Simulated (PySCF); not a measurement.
**Al₂BrF₂H₃: core binding energies at several levels of theory**

Aim: compute the core binding energies of Al₂BrF₂H₃ (`[Br][AlH-]1[F+][AlH2-][F+]1`) at several levels, and see how far they spread and what each costs.

The runs use PySCF 2.14.0, with density-fitted response routines of our own; the level of theory stands in each step. All values are computed, except where a source is named. Atoms are numbered from 0 throughout.

## (1) Starting geometry

8 atoms, charge 0, multiplicity 1; geometry from: GFN2-xTB. The atoms were then displaced at random by about 0.01 Å, so the start is not that level's minimum.

Bonds of the start (Å): Br0–Al1 2.26, Al1–F2 1.83, F2–Al3 1.80, Al3–F4 1.81, F4–Al1 1.83, Al1–H5 1.52, Al3–H6 1.53, Al3–H7 1.54.

## (2) Relaxing the molecule at PBE0-D3(BJ)/def2-SVP

The job: settings as JSON, then the geometry in Å.

```
{"job": {"xc": "PBE0", "basis": "def2-SVP", "d3": "d3bj", "grid": 1, "shake": 0.01, "kind": "geom"}, "charge": 0, "multiplicity": 1}
Br     3.105880     1.059930     0.283900
Al     0.893370     0.950360    -0.138050
F     -0.199800     0.217780     1.138340
Al    -1.021710    -1.012010     0.112850
F      0.279050    -0.523450    -1.040600
H      0.066940     2.092760    -0.694560
H     -0.715740    -2.402660     0.663030
H     -2.352850    -0.401850    -0.377370
```

Command:

```console
$ OMP_NUM_THREADS=1 python probes_run.py task.json out
```

The driver reads the jobs from task.json and runs them one after another.

Log:

```text
step   0  E = -3259.41840351  max force = 0.015003
step   1  E = -3259.42400467  max force = 0.003208
step   2  E = -3259.42433259  max force = 0.002589
step   3  E = -3259.42507388  max force = 0.003077
step   4  E = -3259.42527908  max force = 0.003034
step   5  E = -3259.42553352  max force = 0.002230
step   6  E = -3259.42552272  max force = 0.003578
step   7  E = -3259.42557516  max force = 0.002525
step   8  E = -3259.42562480  max force = 0.000710
step   9  E = -3259.42562410  max force = 0.000443
step  10  E = -3259.42563376  max force = 0.000101
optimisation converged
```

Run time: 61 s. Hardware: 1 thread of Arm Neoverse V1, shared host; peak memory 0.47 GiB.

Step by step:

```tsv
step	energy from step 0 (eV)	largest force component (eV/Å)
0	0.0000	0.7715
1	-0.1524	0.1650
2	-0.1613	0.1331
3	-0.1815	0.1582
4	-0.1871	0.1560
5	-0.1940	0.1147
6	-0.1937	0.1840
7	-0.1952	0.1298
8	-0.1965	0.0365
9	-0.1965	0.0228
10	-0.1967	0.0052
```

Distances of close pairs at the start and the end, largest changes first:

```tsv
bond	before (Å)	after (Å)	change (Å)
F2–Al3	1.800	1.856	+0.056
Al3–F4	1.806	1.855	+0.049
Al1–H5	1.516	1.564	+0.048
Al3–H6	1.527	1.573	+0.047
Al3–H7	1.544	1.574	+0.030
Br0–Al1	2.255	2.245	-0.010
Al1–F2	1.833	1.828	-0.005
Al1–F4	1.834	1.829	-0.005
```

The final coordinates are the input of the step that follows.

```tsv
at the end point	value
point group (found at 0.08 Å tolerance)	Cs
rotational constants (GHz, main isotopes)	4.764, 0.925, 0.924
dipole moment (D)	1.28
```

## (3) Core holes by ΔSCF: SCAN, X2C

The job: settings as JSON, then the geometry in Å.

```
{"job": {"kind": "xps"}, "charge": 0, "multiplicity": 1}
Br     2.940345     0.477024     0.370177
Al     0.852535     1.050808    -0.222069
F     -0.306235     0.432750     1.049147
Al    -1.027164    -1.029373     0.162757
F      0.097680    -0.339368    -1.141120
H      0.425508     2.444753    -0.788206
H     -0.409730    -2.355494     0.742429
H     -2.517386    -0.701918    -0.225899
```

With the program's defaults for keys left out, this is: delta-SCF UKS SCAN, pcX-2 on the ionised atom, pcseg-1 elsewhere, spin-free X2C.

Log:

```text
ground state, core basis on atom 1 (Al), 148 functions
  cycle   1  E = -3286.12148388  |g| = 6.08e-01
  cycle   2  E = -3286.04439925  |g| = 9.48e-01
  cycle   3  E = -3286.18544049  |g| = 8.52e-02
  cycle   4  E = -3286.18696959  |g| = 2.74e-02
  cycle   5  E = -3286.18717943  |g| = 7.51e-03
  cycle   6  E = -3286.18719269  |g| = 1.35e-03
  cycle   7  E = -3286.18719560  |g| = 5.22e-04
  cycle   8  E = -3286.18719449  |g| = 2.34e-04
  E(ground) = -3286.34565079 Eh
hole in Al 1s of atom 1
  cycle   1  E = -3227.52958620  |g| = 3.97e+00
  cycle   2  E = -3226.89880484  |g| = 2.28e+00
  cycle   3  E = -3227.89807871  |g| = 9.20e-01
  cycle   4  E = -3228.45357205  |g| = 3.17e-01
  cycle   5  E = -3228.51321082  |g| = 1.23e-01
  cycle   6  E = -3228.52247707  |g| = 6.07e-02
  cycle   7  E = -3228.52371874  |g| = 1.81e-02
  cycle   8  E = -3228.52384398  |g| = 3.94e-03
  cycle   9  E = -3228.52385289  |g| = 8.91e-04
  cycle  10  E = -3228.52385760  |g| = 4.87e-04
  E(ion) = -3228.68411177 Eh   <S^2> = 0.7519   hole on atom = 1.000   binding energy = 1569.050 eV
hole in Al 2p of atom 1
  cycle   1  E = -3282.87901412  |g| = 1.08e+00
  cycle   2  E = -3282.64018831  |g| = 1.10e+00
  cycle   3  E = -3283.05352485  |g| = 3.69e-01
  cycle   4  E = -3283.14937621  |g| = 7.20e-02
  cycle   5  E = -3283.15214287  |g| = 1.33e-02
  cycle   6  E = -3283.15223177  |g| = 4.56e-03
  cycle   7  E = -3283.15224220  |g| = 3.24e-03
  cycle   8  E = -3283.15224280  |g| = 5.10e-04
  cycle   9  E = -3283.15224261  |g| = 1.27e-04
  E(ion) = -3283.31717517 Eh   <S^2> = 0.7522   hole on atom = 1.004   binding energy = 82.409 eV
  2p3/2 = 82.414 eV   2p1/2 = 82.886 eV
ground state, core basis on atom 2 (F), 137 functions
  cycle   1  E = -3286.15169051  |g| = 1.30e-01
  cycle   2  E = -3286.15049688  |g| = 1.17e-01
  cycle   3  E = -3286.15181732  |g| = 6.13e-02
  cycle   4  E = -3286.15228596  |g| = 6.01e-03
  cycle   5  E = -3286.15228980  |g| = 1.56e-03
  cycle   6  E = -3286.15229404  |g| = 2.95e-04
  E(ground) = -3286.35098801 Eh
hole in F 1s of atom 2
  cycle   1  E = -3259.75663656  |g| = 2.58e+00
  cycle   2  E = -3259.66436017  |g| = 2.13e+00
  cycle   3  E = -3260.60442294  |g| = 3.27e-01
  cycle   4  E = -3260.62260128  |g| = 2.08e-01
  cycle   5  E = -3260.64879459  |g| = 3.51e-02
  cycle   6  E = -3260.64933528  |g| = 1.44e-02
  cycle   7  E = -3260.64941204  |g| = 5.98e-03
  cycle   8  E = -3260.64942718  |g| = 1.31e-03
  cycle   9  E = -3260.64943008  |g| = 2.89e-04
  E(ion) = -3260.85541085 Eh   <S^2> = 0.7567   hole on atom = 1.000   binding energy = 693.770 eV
ground state, core basis on atom 3 (Al), 148 functions
  cycle   1  E = -3286.17963194  |g| = 2.72e-01
  cycle   2  E = -3286.17543101  |g| = 2.12e-01
  cycle   3  E = -3286.17959105  |g| = 1.28e-01
  cycle   4  E = -3286.18207603  |g| = 1.58e-02
  cycle   5  E = -3286.18209875  |g| = 5.32e-03
  cycle   6  E = -3286.18210556  |g| = 4.35e-04
  E(ground) = -3286.34180063 Eh
hole in Al 1s of atom 3
  cycle   1  E = -3227.54975111  |g| = 3.97e+00
  cycle   2  E = -3224.15285002  |g| = 2.76e+00
  cycle   3  E = -3220.05609775  |g| = 2.47e+00
  cycle   4  E = -3228.39353079  |g| = 4.32e-01
  cycle   5  E = -3228.47365541  |g| = 3.14e-01
  cycle   6  E = -3228.52958628  |g| = 7.40e-02
  cycle   7  E = -3228.53308103  |g| = 2.57e-02
  cycle   8  E = -3228.53322823  |g| = 1.61e-02
  cycle   9  E = -3228.53334454  |g| = 2.67e-03
  cycle  10  E = -3228.53334458  |g| = 6.44e-04
  cycle  11  E = -3228.53334462  |g| = 5.62e-04
  cycle  12  E = -3228.53334401  |g| = 7.57e-05
  E(ion) = -3228.69664914 Eh   <S^2> = 0.7517   hole on atom = 1.000   binding energy = 1568.604 eV
hole in Al 2p of atom 3
  cycle   1  E = -3282.89830871  |g| = 1.08e+00
  cycle   2  E = -3281.50720229  |g| = 1.35e+00
  cycle   3  E = -3282.97953920  |g| = 4.95e-01
  cycle   4  E = -3283.14955024  |g| = 1.20e-01
  cycle   5  E = -3283.15730689  |g| = 9.22e-02
  cycle   6  E = -3283.16093221  |g| = 3.12e-02
  cycle   7  E = -3283.16121647  |g| = 7.68e-03
  cycle   8  E = -3283.16125456  |g| = 1.78e-03
  cycle   9  E = -3283.16125369  |g| = 3.30e-04
  E(ion) = -3283.32914117 Eh   <S^2> = 0.7525   hole on atom = 1.004   binding energy = 81.979 eV
  2p3/2 = 82.036 eV   2p1/2 = 82.545 eV
```

Run time: 22 s. Hardware: 1 thread of Arm Neoverse V1, shared host; peak memory 0.45 GiB.

The holes in one table. −ε is the ground-state orbital energy:

```tsv
hole	stands for	environment	ΔSCF (eV; 2p as the shell's mean)	−ε (eV)	⟨S²⟩
Al1s on Al1	Al1		1569.05	1520.1	0.752
Al2p on Al1	Al1		82.57	72.5	0.752
F1s on F2	F2, F4	fluorine bonded to 2 Al, in a 4-membered ring	693.77	667.8	0.757
Al1s on Al3	Al3		1568.60	1519.4	0.752
Al2p on Al3	Al3		82.21	71.8	0.753
```

Each hole run stands for the others of its class of like atoms.

With the spin-orbit splitting: Al1 2p3/2 82.41, 2p1/2 82.89 eV; Al3 2p3/2 82.04, 2p1/2 82.55 eV. The table gives each 2p level as the mean over the whole 2p shell (two parts 2p3/2, one part 2p1/2), which differs a little from the single hole in the log.

## (4) Core-electron binding energies: B3LYP, X2C

Same as in step 3 but for these lines:

```diff
@@ -1,2 +1,2 @@
-{"job": {"kind": "xps"}, "charge": 0, "multiplicity": 1}
+{"job": {"kind": "xps", "xc": "B3LYP"}, "charge": 0, "multiplicity": 1}
 Br     2.940345     0.477024     0.370177
```

Method: delta-SCF UKS B3LYP, pcX-2 on the ionised atom, pcseg-1 elsewhere, spin-free X2C.

Log:

```text
ground state, core basis on atom 1 (Al), 148 functions
  cycle   1  E = -3286.24818248  |g| = 6.29e-01
  cycle   2  E = -3286.18273718  |g| = 9.21e-01
  cycle   3  E = -3286.32065260  |g| = 5.73e-02
  cycle   4  E = -3286.32137665  |g| = 2.14e-02
  cycle   5  E = -3286.32149421  |g| = 4.14e-03
  cycle   6  E = -3286.32150110  |g| = 5.92e-04
  cycle   7  E = -3286.32150229  |g| = 1.36e-04
  E(ground) = -3286.32445550 Eh
hole in Al 1s of atom 1
  cycle   1  E = -3227.69399963  |g| = 4.02e+00
  cycle   2  E = -3227.73636824  |g| = 2.06e+00
  cycle   3  E = -3228.33800955  |g| = 7.38e-01
  cycle   4  E = -3228.65233011  |g| = 2.83e-01
  cycle   5  E = -3228.70156507  |g| = 3.39e-02
  cycle   6  E = -3228.70187106  |g| = 2.10e-02
  cycle   7  E = -3228.70200506  |g| = 5.18e-03
  cycle   8  E = -3228.70201894  |g| = 4.59e-04
  E(ion) = -3228.70495467 Eh   <S^2> = 0.7517   hole on atom = 1.000   binding energy = 1567.906 eV
hole in Al 2p of atom 1
  cycle   1  E = -3283.02169181  |g| = 1.09e+00
  cycle   2  E = -3282.91653175  |g| = 9.80e-01
  cycle   3  E = -3283.23178409  |g| = 3.02e-01
  cycle   4  E = -3283.29222233  |g| = 4.98e-02
  cycle   5  E = -3283.29361210  |g| = 8.48e-03
  cycle   6  E = -3283.29364247  |g| = 3.97e-03
  cycle   7  E = -3283.29364810  |g| = 1.06e-03
  cycle   8  E = -3283.29364825  |g| = 1.94e-04
  E(ion) = -3283.29655408 Eh   <S^2> = 0.7519   hole on atom = 1.004   binding energy = 82.393 eV
  2p3/2 = 82.332 eV   2p1/2 = 82.765 eV
ground state, core basis on atom 2 (F), 137 functions
  cycle   1  E = -3286.32023855  |g| = 8.83e-02
  cycle   2  E = -3286.31990578  |g| = 6.64e-02
  cycle   3  E = -3286.32037809  |g| = 3.74e-02
  cycle   4  E = -3286.32056548  |g| = 3.84e-03
  cycle   5  E = -3286.32056704  |g| = 8.81e-04
  cycle   6  E = -3286.32056907  |g| = 1.92e-04
  E(ground) = -3286.32415474 Eh
hole in F 1s of atom 2
  cycle   1  E = -3259.93395554  |g| = 2.60e+00
  cycle   2  E = -3259.95333739  |g| = 2.09e+00
  cycle   3  E = -3260.81348760  |g| = 2.71e-01
  cycle   4  E = -3260.82602688  |g| = 1.48e-01
  cycle   5  E = -3260.83811594  |g| = 1.80e-02
  cycle   6  E = -3260.83820827  |g| = 9.00e-03
  cycle   7  E = -3260.83824229  |g| = 1.57e-03
  cycle   8  E = -3260.83824263  |g| = 3.46e-04
  E(ion) = -3260.84164858 Eh   <S^2> = 0.7544   hole on atom = 1.000   binding energy = 693.414 eV
ground state, core basis on atom 3 (Al), 148 functions
  cycle   1  E = -3286.31595322  |g| = 1.60e-01
  cycle   2  E = -3286.31481940  |g| = 1.25e-01
  cycle   3  E = -3286.31656781  |g| = 5.89e-02
  cycle   4  E = -3286.31709918  |g| = 8.18e-03
  cycle   5  E = -3286.31710480  |g| = 2.21e-03
  cycle   6  E = -3286.31710834  |g| = 1.35e-04
  E(ground) = -3286.32122400 Eh
hole in Al 1s of atom 3
  cycle   1  E = -3227.71440725  |g| = 4.02e+00
  cycle   2  E = -3226.53022704  |g| = 2.26e+00
  cycle   3  E = -3227.89343647  |g| = 1.06e+00
  cycle   4  E = -3228.69576804  |g| = 1.72e-01
  cycle   5  E = -3228.70434934  |g| = 1.55e-01
  cycle   6  E = -3228.71223182  |g| = 3.22e-02
  cycle   7  E = -3228.71260837  |g| = 5.10e-03
  cycle   8  E = -3228.71262160  |g| = 1.07e-03
  cycle   9  E = -3228.71262466  |g| = 2.70e-04
  E(ion) = -3228.71668440 Eh   <S^2> = 0.7517   hole on atom = 1.000   binding energy = 1567.499 eV
hole in Al 2p of atom 3
  cycle   1  E = -3283.04136366  |g| = 1.08e+00
  cycle   2  E = -3282.80037826  |g| = 1.01e+00
  cycle   3  E = -3283.25008345  |g| = 2.78e-01
  cycle   4  E = -3283.30105543  |g| = 6.83e-02
  cycle   5  E = -3283.30301767  |g| = 3.05e-02
  cycle   6  E = -3283.30348781  |g| = 8.58e-03
  cycle   7  E = -3283.30351284  |g| = 3.16e-03
  cycle   8  E = -3283.30351652  |g| = 6.68e-04
  cycle   9  E = -3283.30351649  |g| = 1.29e-04
  E(ion) = -3283.30758619 Eh   <S^2> = 0.7520   hole on atom = 1.004   binding energy = 82.005 eV
  2p3/2 = 81.974 eV   2p1/2 = 82.419 eV
```

It took 38 s on 1 thread of Arm Neoverse V1, shared host; peak memory 0.59 GiB.

Binding energies by hole, beside the orbital energy of the ground state; the difference holds orbital relaxation and, for a density functional, its self-interaction error:

```tsv
hole	stands for	environment	ΔSCF (eV; 2p as the shell's mean)	−ε (eV)	⟨S²⟩
Al1s on Al1	Al1		1567.91	1529.1	0.752
Al2p on Al1	Al1		82.48	74.6	0.752
F1s on F2	F2, F4	fluorine bonded to 2 Al, in a 4-membered ring	693.41	673.3	0.754
Al1s on Al3	Al3		1567.50	1528.5	0.752
Al2p on Al3	Al3		82.12	74.0	0.752
```

Each hole run stands for the others of its class of like atoms.

With the spin-orbit splitting: Al1 2p3/2 82.33, 2p1/2 82.77 eV; Al3 2p3/2 81.97, 2p1/2 82.42 eV. The table gives each 2p level as the mean over the whole 2p shell (two parts 2p3/2, one part 2p1/2), which differs a little from the single hole in the log.

## (5) Core-electron binding energies: PBE0, X2C

Same as in step 4 but for these lines:

```diff
@@ -1,2 +1,2 @@
-{"job": {"kind": "xps", "xc": "B3LYP"}, "charge": 0, "multiplicity": 1}
+{"job": {"kind": "xps", "xc": "PBE0"}, "charge": 0, "multiplicity": 1}
 Br     2.940345     0.477024     0.370177
```

Method: delta-SCF UKS PBE0, pcX-2 on the ionised atom, pcseg-1 elsewhere, spin-free X2C.

Log:

```text
ground state, core basis on atom 1 (Al), 148 functions
  cycle   1  E = -3285.44839074  |g| = 5.76e-01
  cycle   2  E = -3285.41185507  |g| = 7.72e-01
  cycle   3  E = -3285.50949016  |g| = 4.90e-02
  cycle   4  E = -3285.50997013  |g| = 1.89e-02
  cycle   5  E = -3285.51006634  |g| = 3.42e-03
  cycle   6  E = -3285.51007039  |g| = 4.95e-04
  E(ground) = -3285.51213670 Eh
hole in Al 1s of atom 1
  cycle   1  E = -3226.91164185  |g| = 4.02e+00
  cycle   2  E = -3227.16939497  |g| = 1.88e+00
  cycle   3  E = -3227.65769806  |g| = 6.37e-01
  cycle   4  E = -3227.88595053  |g| = 2.38e-01
  cycle   5  E = -3227.92059157  |g| = 2.51e-02
  cycle   6  E = -3227.92074965  |g| = 1.61e-02
  cycle   7  E = -3227.92083621  |g| = 3.35e-03
  cycle   8  E = -3227.92084075  |g| = 3.56e-04
  E(ion) = -3227.92291027 Eh   <S^2> = 0.7518   hole on atom = 1.000   binding energy = 1567.083 eV
hole in Al 2p of atom 1
  cycle   1  E = -3282.22144025  |g| = 1.09e+00
  cycle   2  E = -3282.19382136  |g| = 8.85e-01
  cycle   3  E = -3282.44682358  |g| = 2.64e-01
  cycle   4  E = -3282.49219749  |g| = 4.19e-02
  cycle   5  E = -3282.49317309  |g| = 7.62e-03
  cycle   6  E = -3282.49319217  |g| = 4.14e-03
  cycle   7  E = -3282.49319741  |g| = 7.75e-04
  cycle   8  E = -3282.49319850  |g| = 1.85e-04
  E(ion) = -3282.49523448 Eh   <S^2> = 0.7524   hole on atom = 1.004   binding energy = 82.094 eV
  2p3/2 = 82.034 eV   2p1/2 = 82.465 eV
ground state, core basis on atom 2 (F), 137 functions
  cycle   1  E = -3285.50900598  |g| = 1.13e-01
  cycle   2  E = -3285.50880214  |g| = 5.65e-02
  cycle   3  E = -3285.50896386  |g| = 4.79e-02
  cycle   4  E = -3285.50928159  |g| = 3.02e-03
  cycle   5  E = -3285.50928266  |g| = 7.28e-04
  cycle   6  E = -3285.50928475  |g| = 1.41e-04
  E(ground) = -3285.51182433 Eh
hole in F 1s of atom 2
  cycle   1  E = -3259.14102025  |g| = 2.60e+00
  cycle   2  E = -3259.26811225  |g| = 1.98e+00
  cycle   3  E = -3260.03160008  |g| = 2.40e-01
  cycle   4  E = -3260.04253802  |g| = 1.17e-01
  cycle   5  E = -3260.04951300  |g| = 1.63e-02
  cycle   6  E = -3260.04957541  |g| = 8.03e-03
  cycle   7  E = -3260.04960423  |g| = 1.12e-03
  cycle   8  E = -3260.04960479  |g| = 3.18e-04
  E(ion) = -3260.05201129 Eh   <S^2> = 0.7550   hole on atom = 1.000   binding energy = 692.797 eV
ground state, core basis on atom 3 (Al), 148 functions
  cycle   1  E = -3285.50424024  |g| = 1.99e-01
  cycle   2  E = -3285.50306429  |g| = 1.29e-01
  cycle   3  E = -3285.50473276  |g| = 7.44e-02
  cycle   4  E = -3285.50559600  |g| = 6.54e-03
  cycle   5  E = -3285.50560000  |g| = 1.84e-03
  cycle   6  E = -3285.50560060  |g| = 1.24e-04
  E(ground) = -3285.50870877 Eh
hole in Al 1s of atom 3
  cycle   1  E = -3226.93282540  |g| = 4.01e+00
  cycle   2  E = -3226.15155692  |g| = 2.07e+00
  cycle   3  E = -3227.45422315  |g| = 8.31e-01
  cycle   4  E = -3227.92097252  |g| = 1.34e-01
  cycle   5  E = -3227.92871022  |g| = 9.17e-02
  cycle   6  E = -3227.93210346  |g| = 3.44e-02
  cycle   7  E = -3227.93247666  |g| = 6.22e-03
  cycle   8  E = -3227.93249949  |g| = 1.52e-03
  cycle   9  E = -3227.93249977  |g| = 2.38e-04
  E(ion) = -3227.93556237 Eh   <S^2> = 0.7517   hole on atom = 1.000   binding energy = 1566.645 eV
hole in Al 2p of atom 3
  cycle   1  E = -3282.24170339  |g| = 1.08e+00
  cycle   2  E = -3282.37545984  |g| = 6.90e-01
  cycle   3  E = -3282.49682079  |g| = 1.30e-01
  cycle   4  E = -3282.50245187  |g| = 6.31e-02
  cycle   5  E = -3282.50367544  |g| = 1.49e-02
  cycle   6  E = -3282.50377420  |g| = 3.46e-03
  cycle   7  E = -3282.50378203  |g| = 8.41e-04
  cycle   8  E = -3282.50378453  |g| = 2.46e-04
  E(ion) = -3282.50684678 Eh   <S^2> = 0.7525   hole on atom = 1.004   binding energy = 81.685 eV
  2p3/2 = 81.655 eV   2p1/2 = 82.098 eV
```

It took 35 s on 1 thread of Arm Neoverse V1, shared host; peak memory 0.55 GiB.

The holes in one table. −ε is the ground-state orbital energy:

```tsv
hole	stands for	environment	ΔSCF (eV; 2p as the shell's mean)	−ε (eV)	⟨S²⟩
Al1s on Al1	Al1		1567.08	1532.6	0.752
Al2p on Al1	Al1		82.18	75.3	0.752
F1s on F2	F2, F4	fluorine bonded to 2 Al, in a 4-membered ring	692.80	675.7	0.755
Al1s on Al3	Al3		1566.65	1531.9	0.752
Al2p on Al3	Al3		81.80	74.6	0.753
```

Each hole run stands for the others of its class of like atoms.

With the spin-orbit splitting: Al1 2p3/2 82.03, 2p1/2 82.47 eV; Al3 2p3/2 81.65, 2p1/2 82.10 eV. The table gives each 2p level as the mean over the whole 2p shell (two parts 2p3/2, one part 2p1/2), which differs a little from the single hole in the log.

(Continued in part 2 of 3.)
